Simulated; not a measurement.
# PrAs3Au2: one candidate of a structure search, part 2 of 4

The task: take a trial cell of PrAs3Au2 to zero force and stress.

DFT PBE, scalar-relativistic, plane waves, PAW; 4f electrons in the core of a trivalent norm-conserving potential. Earlier steps stand in the parts before.

### Step 3. A loose first relaxation

input.yaml

```yaml
crystal:
  lattice:
    - [4.46916472, 0.0, 0.0]
    - [-2.23458236, 3.87041018, 0.0]
    - [0.0, 0.0, 9.59855952]
  atoms:
    - { symbol: Pr, position: [0.0, 0.0, 0.5] }
    - { symbol: As, position: [0.0, 0.0, 0.0] }
    - { symbol: As, position: [0.0, 0.0, 0.81850283] }
    - { symbol: As, position: [0.0, 0.0, 0.18149717] }
    - { symbol: Au, position: [0.33333333, 0.66666667, 0.5] }
    - { symbol: Au, position: [0.66666667, 0.33333333, 0.5] }
basis:
  ecutwfc: 660
kpoints:
  mp_grid: { grid: [6, 6, 2] }
hamiltonian:
  xc: pbe
  pseudopotentials:
    kind: paw
    paw: { Pr: "pseudopotentials/pbe/nc/lanthanide_3plus/Pr.nc.paw" }
scf:
  occupations: { method: gaussian, width: 0.1 }
  lower_state_search: "off"
output:
  forces: true
  stress: true
  eigenvalues: true
relax:
  adjacent_minimum: "off"
  f_tol: 0.04
  max_steps: 70
  cell: { stress_tol: 0.4 }
```

Started as:

```console
dft run input.yaml --threads 1 --pin off --max-ram 2560MiB --backend cpu --events-out ev --progress --plain --runs-dir out
```

What it wrote:

```text
Warning: RAYON_NUM_THREADS=1 ignored (pool sized by the plan → 1); use --threads N
Pr: read from a norm-conserving record beside PAW files; such a site has no one-centre terms, and under a hybrid no exact exchange with its core (scaled_semilocal), whatever hamiltonian.pseudopotentials.frozen_core_exchange says
Engine: dft, x86_64-unknown-linux-gnu
Pseudopotentials: kind: paw
Pseudopotential: Pr, nc, valence charge 11, recommended cutoff 653.07327 eV (normal), <dir>
Pseudopotential: As, paw, valence charge 15, recommended cutoff 420 eV (normal), As.paw
Pseudopotential: Au, paw, valence charge 19, recommended cutoff 420 eV (normal), Au.paw
Functional definition: PBE
  parameter kappa = 0.804
  parameter beta = 0.06672455060314922
  exchange = pbe_x(kappa = kappa, mu = beta*pi^2/3)
  correlation = pbe_c(beta = beta)
Crystal: 6 atoms, lattice volume = 166.031 Å³
Basis set: ecut = 660 eV, 6449 PW (Γ), exchange–correlation on 80×80×162 points (8 copies of the dense FFT grid, shifted against one another)
Bands: 57, of which v1, the nominal top of the filled ones, is band 47 counted from 1 (46 counted from 0)
Symmetry: 24 space group operations
Space group: P6/mmm (ITA 191), of the structure as read, at distance tolerance 5.5e-5 Å
k-points: 14 of 72
Non-local potential: Pr, projectors of the file, l = 0: 2, l = 1: 2, l = 2: 2, l = 3: 1
Non-local potential: As, projectors of the file, l = 0: 2, l = 1: 2, l = 2: 3, l = 3: 1
Non-local potential: Au, projectors of the file, l = 0: 3, l = 1: 2, l = 2: 2, l = 3: 1
PAW form: soft (Blöchl's): semilocal exchange-correlation on the pseudo side does not see the compensation charge
PAW one-centre angular grid: As, 590 points (default); XC on 64 Gauss nodes
PAW one-centre angular grid: Au, 590 points (default); XC on 64 Gauss nodes
Initial density: superposition of atomic densities (chi_scale 0.1, normalization cell, long waves kept (reshape's long-wave potential 0.12 eV rms))
Initial wavefunctions: pseudopotential atomic-orbital guess
Functional: x = pbe(κ = 0.804, μ = 0.2195149727645171), c = pbe(β = 0.06672455060314922)
SCF iter   1: F=—  HF=-41864.460487 eV  |F-HF|=—  |Δ(HF+E_count)|=         —  Δρ=1.23e-1  dr2=4.60e1  ethr=3.10e-3  ⟨swp⟩=5.4  Hψ=2860  notcnv=0  defer=3
preconditioner: auto → LDOS  [metal: Δε(μ)=0.016 eV  Ē_g=7.946 eV  σ=0.100 eV  W_gap=0.09  n_scr=36 (ndim 8)  ℏωp=18.2 eV  f_vac=0.164  D(μ)=8.27/eV (n_scr^D=68)  β→1.0]
SCF iter   2: F=—  HF=-41856.427260 eV  |F-HF|=—  |Δ(HF+E_count)|=    8.03e0  Δρ=7.35e-2  dr2=5.88e0  ethr=3.10e-3  ⟨swp⟩=4.0  Hψ=2097  notcnv=0  defer=42
SCF iter   3: F=—  HF=-41855.765007 eV  |F-HF|=—  |Δ(HF+E_count)|=   6.62e-1  Δρ=1.78e-2  dr2=8.19e-1  ethr=3.10e-3  ⟨swp⟩=3.1  Hψ=1777  notcnv=0  defer=39
SCF iter   4: F=—  HF=-41855.691641 eV  |F-HF|=—  |Δ(HF+E_count)|=   7.34e-2  Δρ=6.67e-3  dr2=1.48e-1  ethr=8.72e-4  ⟨swp⟩=3.1  Hψ=1533  notcnv=0  defer=39
SCF iter   5: F=—  HF=-41855.644696 eV  |F-HF|=—  |Δ(HF+E_count)|=   4.69e-2  Δρ=2.26e-3  dr2=9.78e-3  ethr=1.58e-4  ⟨swp⟩=2.1  Hψ=1515  notcnv=0  defer=44
SCF iter   6: F=—  HF=-41855.643106 eV  |F-HF|=—  |Δ(HF+E_count)|=   1.59e-3  Δρ=8.23e-4  dr2=2.92e-3  ethr=1.04e-5  ⟨swp⟩=2.0  Hψ=1231  notcnv=0  defer=44
SCF iter   7: F=—  HF=-41855.642908 eV  |F-HF|=—  |Δ(HF+E_count)|=   1.99e-4  Δρ=1.70e-4  dr2=7.34e-5  ethr=3.11e-6  ⟨swp⟩=2.0  Hψ=1212  notcnv=0  defer=44
SCF iter   8: F=—  HF=-41855.643046 eV  |F-HF|=—  |Δ(HF+E_count)|=   1.38e-4  Δρ=6.03e-5  dr2=9.83e-6  ethr=7.81e-8  ⟨swp⟩=2.0  Hψ=1246  notcnv=0  defer=44
SCF iter   9: F=—  HF=-41855.643045 eV  |F-HF|=—  |Δ(HF+E_count)|=   7.63e-7  Δρ=2.04e-5  dr2=7.19e-7  ethr=1.05e-8  ⟨swp⟩=2.0  Hψ=1017  notcnv=0  defer=44
SCF iter  10: F=-41855.643045 eV  HF=-41855.643045 eV  |F-HF|=1.16e-8  |Δ(HF+E_count)|=   5.02e-8  Δρ=4.47e-6  dr2=2.95e-8  ethr=1.06e-10  ⟨swp⟩=13.0  Hψ=4087  notcnv=0
SCF 1 converged in 10 iterations: F = -41855.643045 eV  dr2 = 2.95e-8
relax step   1: F+E_penalty+E_count = -41855.64304532 eV  Δ(F+E_penalty+E_count) = +0.000e0 eV  max|allowed force component| = 2.229e1 eV/Å  Δτ_max = 0.0000 Å  P = +49.713 GPa  Ω = 166.031 Å³  (10 SCF iters, dr2 threshold 1.00e-7 eV, accepted)
Crystal: 6 atoms, lattice volume = 177.679 Å³
Basis set: ecut = 660 eV, 6893 PW (Γ), exchange–correlation on 80×80×162 points (8 copies of the dense FFT grid, shifted against one another)
Initial density: handed on by an earlier stage of this run
Initial wavefunctions: those handed on with the density
iter 1 solved again at ethr=1.64e-3 eV; its pass at ethr=3.10e-3 eV (dr2=1.54e0 eV) is discarded
SCF iter   1: F=—  HF=-41863.452363 eV  |F-HF|=—  |Δ(HF+E_count)|=         —  Δρ=1.75e-2  dr2=1.54e0  ethr=1.64e-3  ⟨swp⟩=1.3  Hψ=3639  notcnv=0
preconditioner: auto → LDOS  [metal: Δε(μ)=0.038 eV  Ē_g=10.229 eV  σ=0.100 eV  W_gap=0.21  n_scr=36 (ndim 8)  ℏωp=18.9 eV  f_vac=0.236  D(μ)=7.26/eV (n_scr^D=50)  β→1.0]
SCF iter   2: F=—  HF=-41863.226018 eV  |F-HF|=—  |Δ(HF+E_count)|=   2.26e-1  Δρ=6.05e-3  dr2=7.83e-2  ethr=1.63e-3  ⟨swp⟩=3.0  Hψ=1642  notcnv=0  defer=1
SCF iter   3: F=—  HF=-41863.224098 eV  |F-HF|=—  |Δ(HF+E_count)|=   1.92e-3  Δρ=3.31e-3  dr2=9.49e-2  ethr=8.33e-5  ⟨swp⟩=2.4  Hψ=1564  notcnv=0  defer=36
SCF iter   4: F=—  HF=-41863.203630 eV  |F-HF|=—  |Δ(HF+E_count)|=   2.05e-2  Δρ=9.61e-4  dr2=8.94e-3  ethr=8.33e-5  ⟨swp⟩=2.0  Hψ=1385  notcnv=0  defer=36
SCF iter   5: F=—  HF=-41863.203042 eV  |F-HF|=—  |Δ(HF+E_count)|=   5.88e-4  Δρ=3.30e-4  dr2=5.02e-4  ethr=9.51e-6  ⟨swp⟩=2.4  Hψ=1249  notcnv=0  defer=37
SCF iter   6: F=—  HF=-41863.203106 eV  |F-HF|=—  |Δ(HF+E_count)|=   6.36e-5  Δρ=1.28e-4  dr2=6.68e-5  ethr=5.34e-7  ⟨swp⟩=2.0  Hψ=1312  notcnv=0  defer=37
SCF iter   7: F=—  HF=-41863.203115 eV  |F-HF|=—  |Δ(HF+E_count)|=   9.02e-6  Δρ=3.39e-5  dr2=2.78e-6  ethr=7.10e-8  ⟨swp⟩=2.0  Hψ=1010  notcnv=0  defer=37
SCF iter   8: F=—  HF=-41863.203116 eV  |F-HF|=—  |Δ(HF+E_count)|=   1.09e-6  Δρ=1.79e-5  dr2=7.66e-7  ethr=6.38e-10  ⟨swp⟩=10.6  Hψ=3866  notcnv=0
SCF iter   9: F=-41863.203116 eV  HF=-41863.203116 eV  |F-HF|=8.64e-9  |Δ(HF+E_count)|=   2.20e-7  Δρ=4.60e-6  dr2=3.67e-8  ethr=6.38e-10  ⟨swp⟩=5.4  Hψ=2833  notcnv=0
SCF 2 converged in 9 iterations: F = -41863.203116 eV  dr2 = 3.67e-8
relax step   2: F+E_penalty+E_count = -41863.20311553 eV  Δ(F+E_penalty+E_count) = -7.560e0 eV  max|allowed force component| = 5.252e0 eV/Å  Δτ_max = 0.1953 Å  P = +25.100 GPa  Ω = 177.679 Å³  energy of the carried Pulay correction = -2.409e-4 eV  (9 SCF iters, dr2 threshold 6.00e-7 eV, accepted)
Crystal: 6 atoms, lattice volume = 199.246 Å³
Basis set: ecut = 660 eV, 7619 PW (Γ), exchange–correlation on 80×80×162 points (8 copies of the dense FFT grid, shifted against one another)
iter 1 solved again at ethr=4.58e-4 eV; its pass at ethr=3.10e-3 eV (dr2=4.31e-1 eV) is discarded
SCF iter   1: F=—  HF=-41866.065955 eV  |F-HF|=—  |Δ(HF+E_count)|=         —  Δρ=1.02e-2  dr2=4.38e-1  ethr=4.58e-4  ⟨swp⟩=1.6  Hψ=4118  notcnv=0
preconditioner: auto → LDOS  [metal: Δε(μ)=0.071 eV  Ē_g=9.693 eV  σ=0.100 eV  W_gap=0.37  n_scr=36 (ndim 8)  ℏωp=17.8 eV  f_vac=0.259  D(μ)=2.85/eV (n_scr^D=10)  β→1.0]
SCF iter   2: F=—  HF=-41866.010005 eV  |F-HF|=—  |Δ(HF+E_count)|=   5.59e-2  Δρ=1.15e-2  dr2=3.21e-1  ethr=4.58e-4  ⟨swp⟩=3.2  Hψ=1694  notcnv=0
SCF iter   3: F=—  HF=-41865.939053 eV  |F-HF|=—  |Δ(HF+E_count)|=   7.10e-2  Δρ=2.34e-3  dr2=1.67e-2  ethr=3.42e-4  ⟨swp⟩=2.1  Hψ=1610  notcnv=0  defer=44
SCF iter   4: F=—  HF=-41865.935094 eV  |F-HF|=—  |Δ(HF+E_count)|=   3.96e-3  Δρ=3.94e-4  dr2=6.05e-4  ethr=1.77e-5  ⟨swp⟩=2.1  Hψ=975  notcnv=0  defer=44
SCF iter   5: F=—  HF=-41865.935051 eV  |F-HF|=—  |Δ(HF+E_count)|=   4.32e-5  Δρ=9.88e-5  dr2=4.14e-5  ethr=6.43e-7  ⟨swp⟩=2.0  Hψ=1065  notcnv=0  defer=44
SCF iter   6: F=—  HF=-41865.935225 eV  |F-HF|=—  |Δ(HF+E_count)|=   1.74e-4  Δρ=3.88e-5  dr2=4.54e-6  ethr=4.40e-8  ⟨swp⟩=2.0  Hψ=1301  notcnv=0  defer=44
SCF iter   7: F=-41865.935225 eV  HF=-41865.935225 eV  |F-HF|=2.01e-7  |Δ(HF+E_count)|=   2.28e-7  Δρ=9.95e-6  dr2=5.17e-7  ethr=6.38e-10  ⟨swp⟩=10.6  Hψ=3845  notcnv=0
SCF 3 converged in 7 iterations: F = -41865.935225 eV  dr2 = 5.17e-7
relax step   3: F+E_penalty+E_count = -41865.93522523 eV  Δ(F+E_penalty+E_count) = -2.732e0 eV  max|allowed force component| = 2.675e0 eV/Å  Δτ_max = 0.0258 Å  P = +12.278 GPa  Ω = 199.246 Å³  energy of the carried Pulay correction = -6.466e-4 eV  (7 SCF iters, dr2 threshold 6.00e-7 eV, accepted)
[... 12 lines left out ...]
relax step   4: F+E_penalty+E_count = -41867.22469229 eV  Δ(F+E_penalty+E_count) = -1.289e0 eV  max|allowed force component| = 7.375e-1 eV/Å  Δτ_max = 0.0336 Å  P = +4.342 GPa  Ω = 221.627 Å³  energy of the carried Pulay correction = -1.021e-3 eV  (7 SCF iters, dr2 threshold 6.00e-7 eV, accepted)
[... 13 lines left out ...]
relax step   5: F+E_penalty+E_count = -41867.56552388 eV  Δ(F+E_penalty+E_count) = -3.408e-1 eV  max|allowed force component| = 2.039e-1 eV/Å  Δτ_max = 0.0037 Å  P = +0.145 GPa  Ω = 244.918 Å³  energy of the carried Pulay correction = -1.367e-3 eV  (8 SCF iters, dr2 threshold 6.00e-7 eV, accepted)
[... 11 lines left out ...]
relax step   6: F+E_penalty+E_count = -41867.57231915 eV  Δ(F+E_penalty+E_count) = -6.795e-3 eV  max|allowed force component| = 4.900e-2 eV/Å  Δτ_max = 0.0147 Å  P = +0.058 GPa  Ω = 245.084 Å³  energy of the carried Pulay correction = -1.370e-3 eV  (6 SCF iters, dr2 threshold 6.00e-7 eV, accepted)
[... 11 lines left out ...]
relax step   7: F+E_penalty+E_count = -41867.57257889 eV  Δ(F+E_penalty+E_count) = -2.597e-4 eV  max|allowed force component| = 9.743e-4 eV/Å  Δτ_max = 0.0030 Å  P = -0.001 GPa  Ω = 245.397 Å³  energy of the carried Pulay correction = -1.374e-3 eV  (6 SCF iters, dr2 threshold 1.50e-7 eV, accepted)
Basis set: ecut = 660 eV, 9355 PW (Γ), exchange–correlation on 90×90×180 points (8 copies of the dense FFT grid, shifted against one another)
Initial wavefunctions: pseudopotential atomic-orbital guess (no wavefunctions were taken with the density)
iter 1 solved again at ethr=4.52e-7 eV; its pass at ethr=3.10e-3 eV (dr2=4.25e-4 eV) is discarded
SCF iter   1: F=—  HF=-41867.519015 eV  |F-HF|=—  |Δ(HF+E_count)|=         —  Δρ=1.44e-3  dr2=1.71e-4  ethr=4.52e-7  ⟨swp⟩=3.1  Hψ=4752  notcnv=0
preconditioner: auto → LDOS  [insulator: Δε(μ)=0.149 eV  Ē_g=8.683 eV  σ=0.100 eV  W_gap=0.55  n_scr=48 (ndim 8)  ℏωp=16.1 eV  f_vac=0.304  D(μ)=1.16/eV (n_scr^D=2)  ε∞_Penn≈4.4  β→1.0]
SCF iter   2: F=—  HF=-41867.596488 eV  |F-HF|=—  |Δ(HF+E_count)|=   7.75e-2  Δρ=2.16e-4  dr2=3.04e-4  ethr=1.81e-7  ⟨swp⟩=3.0  Hψ=1567  notcnv=0
SCF iter   3: F=—  HF=-41867.595782 eV  |F-HF|=—  |Δ(HF+E_count)|=   7.06e-4  Δρ=1.63e-4  dr2=9.70e-5  ethr=1.81e-7  ⟨swp⟩=2.0  Hψ=1048  notcnv=0
SCF iter   4: F=—  HF=-41867.596364 eV  |F-HF|=—  |Δ(HF+E_count)|=   5.82e-4  Δρ=6.45e-5  dr2=1.01e-5  ethr=1.03e-7  ⟨swp⟩=2.0  Hψ=1029  notcnv=0
SCF iter   5: F=—  HF=-41867.596444 eV  |F-HF|=—  |Δ(HF+E_count)|=   8.00e-5  Δρ=2.14e-5  dr2=6.75e-7  ethr=1.07e-8  ⟨swp⟩=2.0  Hψ=1044  notcnv=0
SCF iter   6: F=—  HF=-41867.596323 eV  |F-HF|=—  |Δ(HF+E_count)|=   1.22e-4  Δρ=8.76e-6  dr2=1.26e-7  ethr=7.18e-10  ⟨swp⟩=2.2  Hψ=1141  notcnv=0
SCF iter   7: F=—  HF=-41867.596325 eV  |F-HF|=—  |Δ(HF+E_count)|=   2.03e-6  Δρ=1.98e-6  dr2=7.00e-9  ethr=1.34e-10  ⟨swp⟩=2.0  Hψ=1082  notcnv=0
SCF iter   8: F=-41867.596325 eV  HF=-41867.596325 eV  |F-HF|=4.07e-10  |Δ(HF+E_count)|=   5.30e-8  Δρ=3.80e-7  dr2=2.89e-10  ethr=4.09e-12  ⟨swp⟩=6.0  Hψ=3061  notcnv=0
SCF 8 converged in 8 iterations: F = -41867.596325 eV  dr2 = 2.89e-10
relax step   8: F+E_penalty+E_count = -41867.59632480 eV  Δ(F+E_penalty+E_count) = -2.375e-2 eV  max|allowed force component| = 5.596e-4 eV/Å  Δτ_max = 0.0000 Å  P = +0.145 GPa  Ω = 245.397 Å³  stress off target by 1.87e-1 GPa  SCF on the basis re-selected at this cell (its energy is not comparable with the rows above)  (8 SCF iters)
basis re-selected at this cell: Δ(F+E_penalty+E_count) = -2.375e-2 eV, ΔP = +0.146 GPa vs the last step (what re-selecting the basis moved, of the pressure what is left beyond the Pulay correction that the steps carried, after the strain that the cell walked since its last selection, with what the two solves' SCF thresholds leave and, on support functions, any second-order correction that the steps lacked; it is no measure of the basis error at this ecutwfc). The dense FFT grid was sized anew with the basis: this SCF ran on 45×45×90 points, the steps before it on 40×40×81, so part of this shift can come from that change (see relax.cell in the input reference). This SCF's stress stands 1.87e-1 GPa from its target on what of the cell is left free (relax.cell.stress_tol is 4.00e-1 GPa) and its largest allowed force component is 5.60e-4 eV/Å (relax.f_tol is 4.00e-2 eV/Å): within both
SCF converged after 8 iterations
Free energy (F): -41867.596325 eV
Harris-Foulkes:  -41867.596325 eV  (|F-HF|=4.07e-10)
Internal energy: -41867.590440 eV  (E = F + TS)
E sigma→0 (E₀):  -41867.593382 eV
Entropy (-TS):   -0.005885 eV (-0.981 meV/atom)
Fermi energy:    4.604429 eV
--- Per-component energies (eV) ---
  E_band       = -2077.910029
  E_kinetic    = 1749.776136
  E_local      = -16882.088952  (includes V_loc(G=0)·N_el)
  E_nonlocal   = -1803.076340
  E_hartree    = 7921.683595
  E_xc         = -922.579283
  E_vxc        = -955.921301  (∫ρ·V_xc dr)
  E_paw        = -24919.547673  (= ΣΔE_a)
  E_vpaw       = -29.967202  (= ΣTr[D̂ρ^β])
  E_aug_tail   = 0.000137  (compensation charges beyond the density's cutoff)
  E_ewald      = -7011.758061
  E_smearing   = -0.005885  (= −TS)
  E_closure    = -0.000000  (closes the sum)
  Σ components = -41867.596325   (vs F -41867.596325, Δ=0.00e0)
--- Forces (eV/Å), atoms counted from 1 ---
  atom   1  Pr    -0.00000000    -0.00000000     0.00000000
  atom   2  As     0.00000000     0.00000000     0.00000000
  atom   3  As    -0.00000000     0.00000000    -0.00055963
  atom   4  As    -0.00000000     0.00000000     0.00055963
  atom   5  Au    -0.00000000     0.00000000     0.00000000
  atom   6  Au     0.00000000    -0.00000000     0.00000000
  max |Σ_I F_I| component: 9.25e-18 eV/Å
--- Stress (GPa, compression-positive) ---
        0.186889      -0.000000       0.000000
        0.000000       0.186889       0.000000
        0.000000       0.000000       0.061921
  P = ⅓ Tr σ = 0.1452 GPa (1.452 kbar)
--- Band table (eV; the first three rows and the last of 14) ---
  k-point 0: bands = ["-100.2768", "-100.2741", "-51.8200", "-51.8200", "-51.7768", "-51.7768", "-51.5506", "-51.5431", "-32.1710", "-31.6669", "-31.5342", "-31.5342", "-31.5257", "-31.5257", "-30.7882", "-30.7181", "-30.7012", "-30.7012", "-30.6911", "-30.6911", "-30.5663", "-30.5663", "-30.5662", "-30.5662", "-14.3249", "-14.0859", "-14.0859", "-8.3393", "-6.0634", "-3.0992", "-1.1555", "0.6883", "0.6883", "0.9533", "0.9533", "1.0259", "1.1911", "1.1911", "1.5210", "1.5210", "1.6324", "1.8813", "2.5929", "2.5929", "4.2586", "4.2586", "4.6171", "4.6171", "4.9195", "6.6287", "6.6287", "6.6829", "6.7895", "7.4034", "7.4034", "8.2905", "10.6038"]
  k-point 1: bands = ["-100.2768", "-100.2741", "-51.8200", "-51.8200", "-51.7768", "-51.7768", "-51.5506", "-51.5431", "-32.1709", "-31.6672", "-31.5342", "-31.5342", "-31.5257", "-31.5257", "-30.7863", "-30.7198", "-30.7012", "-30.7012", "-30.6911", "-30.6911", "-30.5663", "-30.5663", "-30.5662", "-30.5662", "-14.3250", "-14.0859", "-14.0859", "-8.3141", "-6.1853", "-2.7036", "-1.2207", "0.2352", "0.6883", "0.6883", "0.9533", "0.9533", "1.1921", "1.1921", "1.5099", "1.5099", "1.8426", "1.8814", "2.5890", "2.5890", "4.4700", "4.4700", "4.6172", "4.6172", "5.6976", "5.8494", "5.8494", "6.6831", "7.6884", "8.2556", "8.3044", "8.3044", "8.7471"]
  k-point 2: bands = ["-100.2766", "-100.2743", "-51.8207", "-51.8178", "-51.7791", "-51.7761", "-51.5502", "-51.5435", "-32.1703", "-31.6669", "-31.5342", "-31.5342", "-31.5257", "-31.5257", "-30.7882", "-30.7181", "-30.7012", "-30.7012", "-30.6911", "-30.6911", "-30.5663", "-30.5663", "-30.5662", "-30.5662", "-14.3248", "-14.0964", "-14.0833", "-8.3322", "-6.0551", "-3.0779", "-0.8458", "0.4322", "0.5377", "0.8574", "0.8926", "1.0425", "1.1547", "1.2358", "1.6169", "1.6246", "1.6340", "1.8434", "2.4756", "2.5582", "3.9356", "3.9467", "4.2370", "4.9077", "4.9524", "6.5363", "6.6068", "6.6174", "7.4200", "8.0298", "8.1482", "8.7027", "10.4623"]
  k-point 13: bands = ["-100.2754", "-100.2754", "-51.8243", "-51.7984", "-51.7984", "-51.7726", "-51.5468", "-51.5468", "-32.1678", "-31.6672", "-31.5342", "-31.5342", "-31.5257", "-31.5257", "-30.7863", "-30.7198", "-30.7012", "-30.7012", "-30.6911", "-30.6911", "-30.5663", "-30.5663", "-30.5662", "-30.5662", "-14.3249", "-14.1015", "-14.1015", "-8.2823", "-6.1434", "-2.6480", "-0.2948", "-0.2948", "-0.1874", "0.3666", "0.8324", "1.0614", "1.0614", "1.6689", "1.6689", "1.8769", "2.0124", "2.2230", "2.2230", "2.7623", "2.7623", "4.3818", "4.3818", "4.7506", "5.2393", "5.2393", "6.6003", "7.7174", "7.7174", "7.9850", "7.9850", "8.4142", "9.9109"]
--- Relaxed structure (7 steps of the walk, 7 accepted, 1 SCFs on fresh bases) ---
  F+E_penalty+E_count = -41867.59632480 eV   max|allowed force component| = 5.596e-4 eV/Å   (the final SCF, on the basis selected at the relaxed cell)
  cell:  # Å, volume = 245.3967 Å³
    - [5.257025164163991, 0.0, 0.0]
    - [-2.6285125820819957, 4.552717340500076, 0.0]
    - [0.0, 0.0, 10.253164531509363]
  atoms:
    - { symbol: Pr, position: [4.749731354434869e-35, 2.6348800436952547e-36, 0.49999999999999994] }
    - { symbol: As, position: [4.807454440486608e-35, -4.751423029614277e-37, -1.2048498682621818e-19] }
    - { symbol: As, position: [4.7113212616813713e-35, 2.7644643081392836e-36, 0.7897289647362108] }
    - { symbol: As, position: [4.876989685980346e-35, 6.911160770348286e-37, 0.21027103526378907] }
    - { symbol: Au, position: [0.3333333333333333, 0.6666666666666666, 0.49999999999999994] }
    - { symbol: Au, position: [0.6666666666666666, 0.3333333333333333, 0.49999999999999994] }
```

Run time: 2.8 min. Hardware: 1 thread of Intel Xeon at 2.70GHz, shared host; peak memory 0.78 GiB.

The steps of the relaxation:

| step | E - E(step 1) (eV/cell) | largest force component (eV/Å) | pressure (GPa) | volume (Å³) |
| --- | --- | --- | --- | --- |
| 1 | 0.0000 | 22.2884 | 49.71 | 166.03 |
| 2 | -7.5601 | 5.2522 | 25.10 | 177.68 |
| 3 | -10.2922 | 2.6747 | 12.28 | 199.25 |
| 4 | -11.5816 | 0.7375 | 4.34 | 221.63 |
| 5 | -11.9225 | 0.2039 | 0.14 | 244.92 |
| 6 | -11.9293 | 0.0490 | 0.06 | 245.08 |
| 7 | -11.9295 | 0.0010 | 0.00 | 245.40 |
| 8 | -11.9533 | 0.0006 | 0.15 | 245.40 |

Step 1 is the start. Step 8 repeats the geometry before it on a plane-wave basis chosen anew for that cell, so its energy need not be comparable with the rows above.

|  | before | after | change |
| --- | --- | --- | --- |
| a (Å) | 4.469 | 5.257 | +17.6 % |
| b (Å) | 4.469 | 5.257 | +17.6 % |
| c (Å) | 9.599 | 10.253 | +6.8 % |
| volume (Å³/atom) | 27.67 | 40.90 | +47.8 % |
| shortest distance (Å) | 1.742 | 2.156 | +23.8 % |
| space group (0.01 Å) | P6/mmm | P6/mmm | same |

Forces and stress were held to the start's 24 operations: a distortion of lower symmetry was not tested.

[end of part 2 of 4]
